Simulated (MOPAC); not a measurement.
**MNDO run of C2H5GeSi (SMILES [SiH2]C#[C][GeH3])**

Aim: the vertical ionisation energy of C2H5GeSi at MNDO, from 2 runs. 

The calculation is run with MOPAC 23.2.5.

8 further runs of the same task are left out: 8 set aside as unsound or not needed.

## (1) Starting point

The species is C2H5GeSi (9 atoms), meant as a doublet with charge 0. SMILES: `[SiH2]C#[C][GeH3]`. The shape was relaxed beforehand at MNDO.

Bond lengths: Si1–C2 1.696 Å, C2–C3 1.214 Å, C3–Ge4 1.837 Å, Si1–H5 1.373 Å, Si1–H6 1.373 Å, Ge4–H7 1.484 Å, Ge4–H8 1.484 Å, Ge4–H9 1.484 Å. Some angles: Si1–C2–C3 179.2°, C2–C3–Ge4 179.9°, C2–Si1–H5 116.6°, C2–Si1–H6 116.6°, C3–Ge4–H7 110.0°, C3–Ge4–H8 110.0°, C3–Ge4–H9 110.0°, H5–Si1–H6 115.7°, H7–Ge4–H8 109.0°, H7–Ge4–H9 109.0°.

## (2) Vibrational wavenumbers at MNDO

input.mop reads:

```
MNDO FORCE UHF DOUBLET THERMO(298,398,100) THREADS=1 AUX(PRECISION=6)
C2H5GeSi

Si     0.019605 +1     2.253645 +1    -1.391809 +1
C      0.067399 +1     0.805317 +1    -0.509795 +1
C      0.118033 +1    -0.232629 +1     0.117060 +1
Ge     0.196604 +1    -1.805206 +1     1.063947 +1
H     -0.603883 +1     2.208203 +1    -2.614476 +1
H     -0.165417 +1     3.407436 +1    -0.670633 +1
H      1.565493 +1    -2.374253 +1     0.990429 +1
H     -0.763955 +1    -2.785425 +1     0.498739 +1
H     -0.147091 +1    -1.558594 +1     2.486546 +1
```

The run is started by

```bash
$ mopac input.mop
```

input.out:

```text
MOPAC v23.2.5
MNDO CALCULATION RESULTS
[...]
           Empirical Formula: C2 H5 Si Ge  =     9 atoms
      MOLECULAR POINT GROUP   :   Cs
[...]
 DIPOLE           X         Y         Z       TOTAL
 POINT-CHG.    -0.578     1.028     0.078     1.182
 HYBRID         0.058    -0.944    -0.070     0.948
 SUM           -0.520     0.084     0.008     0.527
          GRADIENT NORM =   0.05135
[...]
          ZERO POINT ENERGY      31.479 KCAL/MOL
[...]
 FREQUENCY           120.53         Si1 -- H 5         +18.0% (196.9%)      6.4%
[...]
 FREQUENCY           148.80         C 3 -- Ge4         +35.4% (191.1%)      0.0%
[...]
 FREQUENCY          2115.66         Ge4 -- H 7         +33.8% ( 57.4%)     98.9%
[...]
 FREQUENCY          2215.21         C 2 -- C 3         +63.6% ( 99.4%)    100.0%
[...]
 FREQUENCY          2383.54         Si1 -- H 5         +49.9% ( 71.4%)     98.6%
[...]
 FREQUENCY          2391.40         Si1 -- H 5         +49.9% ( 70.1%)     98.1%
[...]
   TEMP. (K)   PARTITION FUNCTION   H.O.F.    ENTHALPY  HEAT CAPACITY ENTROPY
                                   KCAL/MOL   CAL/MOLE    CAL/K/MOL  CAL/K/MOL
 298.00  VIB.     0.1515D+02                  2298.0289    16.3720    13.1129
         ROT.     0.1220D+06                   888.2803     2.9808    26.2546
         INT.     0.1849D+07                  3186.3092    19.3528    39.3675
         TRA.     0.1429D+28                  1480.4672     4.9680    40.4918
         TOT.                       60.399    4666.7764    24.3208    79.8593
 298.00  VIB.     0.1515D+02                  2298.0289    16.3720    13.1129
         ROT.     0.1220D+06                   888.2803     2.9808    26.2546
[...]
           FORCE CONSTANT IN CARTESIAN COORDINATES (Millidynes/A)
    ATOM   CHEMICAL       X               Y               Z
   NUMBER   SYMBOL  FORCE CONSTANT  FORCE CONSTANT  FORCE CONSTANT
      1      Si        6.061448        1.099141        5.158592
      2       C       19.431256        1.001319        1.292156
      3       C       19.388489        1.173107        1.180805
      4      Ge        5.555308        4.536368        4.539365
      5       H        0.929680        0.227241        2.526771
      6       H        0.924427        0.450033        2.309231
      7       H        0.543651        2.312395        0.286277
      8       H        0.622638        0.690158        1.919342
      9       H        0.625570        0.944577        1.661993
[...]
 * JOB ENDED NORMALLY *
[...]
```

Wall time 0.2 s (1 thread of Arm Neoverse N1, shared host).

## (3) The singlet cation: the energy at MNDO

job.mop reads:

```
CHARGE=1 1SCF DISP MNDO AUX(PRECISION=6) THREADS=1
C2H5GeSi, MNDO

Si 0.019605 1 2.253645 1 -1.391809 1
C 0.067399 1 0.805317 1 -0.509795 1
C 0.118033 1 -0.232629 1 0.117060 1
Ge 0.196604 1 -1.805206 1 1.063947 1
H -0.603883 1 2.208203 1 -2.614476 1
H -0.165417 1 3.407436 1 -0.670633 1
H 1.565493 1 -2.374253 1 0.990429 1
H -0.763955 1 -2.785425 1 0.498739 1
H -0.147091 1 -1.558594 1 2.486546 1
```

The run is started by

```bash
$ mopac job.mop
```

job.out:

```text
MOPAC v23.2.5
MNDO CALCULATION RESULTS
[...]
           Empirical Formula: C2 H5 Si Ge  =     9 atoms
      MOLECULAR POINT GROUP   :   Cs
[...]
     SCF FIELD WAS ACHIEVED
[...]
                              SUM =        215.44288 KCAL/MOL = FINAL HEAT OF FORMATION
          TOTAL ENERGY            =       -484.97756 EV
          ELECTRONIC ENERGY       =      -1457.15117 EV
          CORE-CORE REPULSION     =        972.17361 EV
          COSMO AREA              =        148.33 SQUARE ANGSTROMS
          COSMO VOLUME            =        139.23 CUBIC ANGSTROMS
          IONIZATION POTENTIAL    =         15.056369 EV
          HOMO LUMO ENERGIES (EV) =        -15.056 -6.316
          NO. OF FILLED LEVELS    =         10
          MOLECULAR WEIGHT        =        129.7370         POINT GROUP:  Cs
[...]
                             CARTESIAN COORDINATES
   1   Si        0.019605000     2.253645000    -1.391809000
   2    C        0.067399000     0.805317000    -0.509795000
   3    C        0.118033000    -0.232629000     0.117060000
   4   Ge        0.196604000    -1.805206000     1.063947000
   5    H       -0.603883000     2.208203000    -2.614476000
   6    H       -0.165417000     3.407436000    -0.670633000
   7    H        1.565493000    -2.374253000     0.990429000
   8    H       -0.763955000    -2.785425000     0.498739000
   9    H       -0.147091000    -1.558594000     2.486546000
           Empirical Formula: C2 H5 Si Ge  =     9 atoms
      MOLECULAR POINT GROUP   :   Cs
[...]
              NET ATOMIC CHARGES AND DIPOLE CONTRIBUTIONS
  ATOM NO.   TYPE          CHARGE      No. of ELECS.   s-Pop       p-Pop
    1         Si           1.893277        2.1067     1.03958     1.06714
    2          C          -0.705005        4.7050     1.31981     3.38520
    3          C          -0.193206        4.1932     1.38788     2.80533
    4         Ge           1.669773        2.3302     0.83567     1.49455
    5          H          -0.276335        1.2763     1.27633
    6          H          -0.276258        1.2763     1.27626
    7          H          -0.371842        1.3718     1.37184
    8          H          -0.370120        1.3701     1.37012
    9          H          -0.370285        1.3703     1.37029
 DIPOLE           X         Y         Z       TOTAL
 POINT-CHG.     0.635    10.311    -6.487    12.199
 HYBRID         0.288     0.346    -0.276     0.528
 SUM            0.923    10.658    -6.764    12.656
[...]
 * JOB ENDED NORMALLY *
[...]
```

Wall time 0.04 s (1 thread of Arm Neoverse N1, shared host).

## (4) Outcome

At MNDO:

```
                                          quantity           value
                    run 2, MNDO: heat of formation   60.4 kcal/mol
           run 2, MNDO: lowest harmonic wavenumber        121 cm⁻¹
          run 2, MNDO: highest harmonic wavenumber       2391 cm⁻¹
                    run 2, MNDO: zero-point energy    131.7 kJ/mol
                      singlet cation: total energy    -17.82260 Eh
                       singlet cation: HOMO energy       -15.06 eV
                       singlet cation: LUMO energy        -6.32 eV
                     singlet cation: HOMO–LUMO gap         8.74 eV
                 singlet cation: heat of formation  215.4 kcal/mol
vertical ionisation energy (to the singlet cation)        6.723 eV
```

In words: The vertical ionisation energy comes to 6.72 eV (649 kJ/mol). Only the singlet of the ionised species was computed; a triplet could lie lower. All 21 modes (run 2, MNDO) are real, so the shape is a minimum at this level.
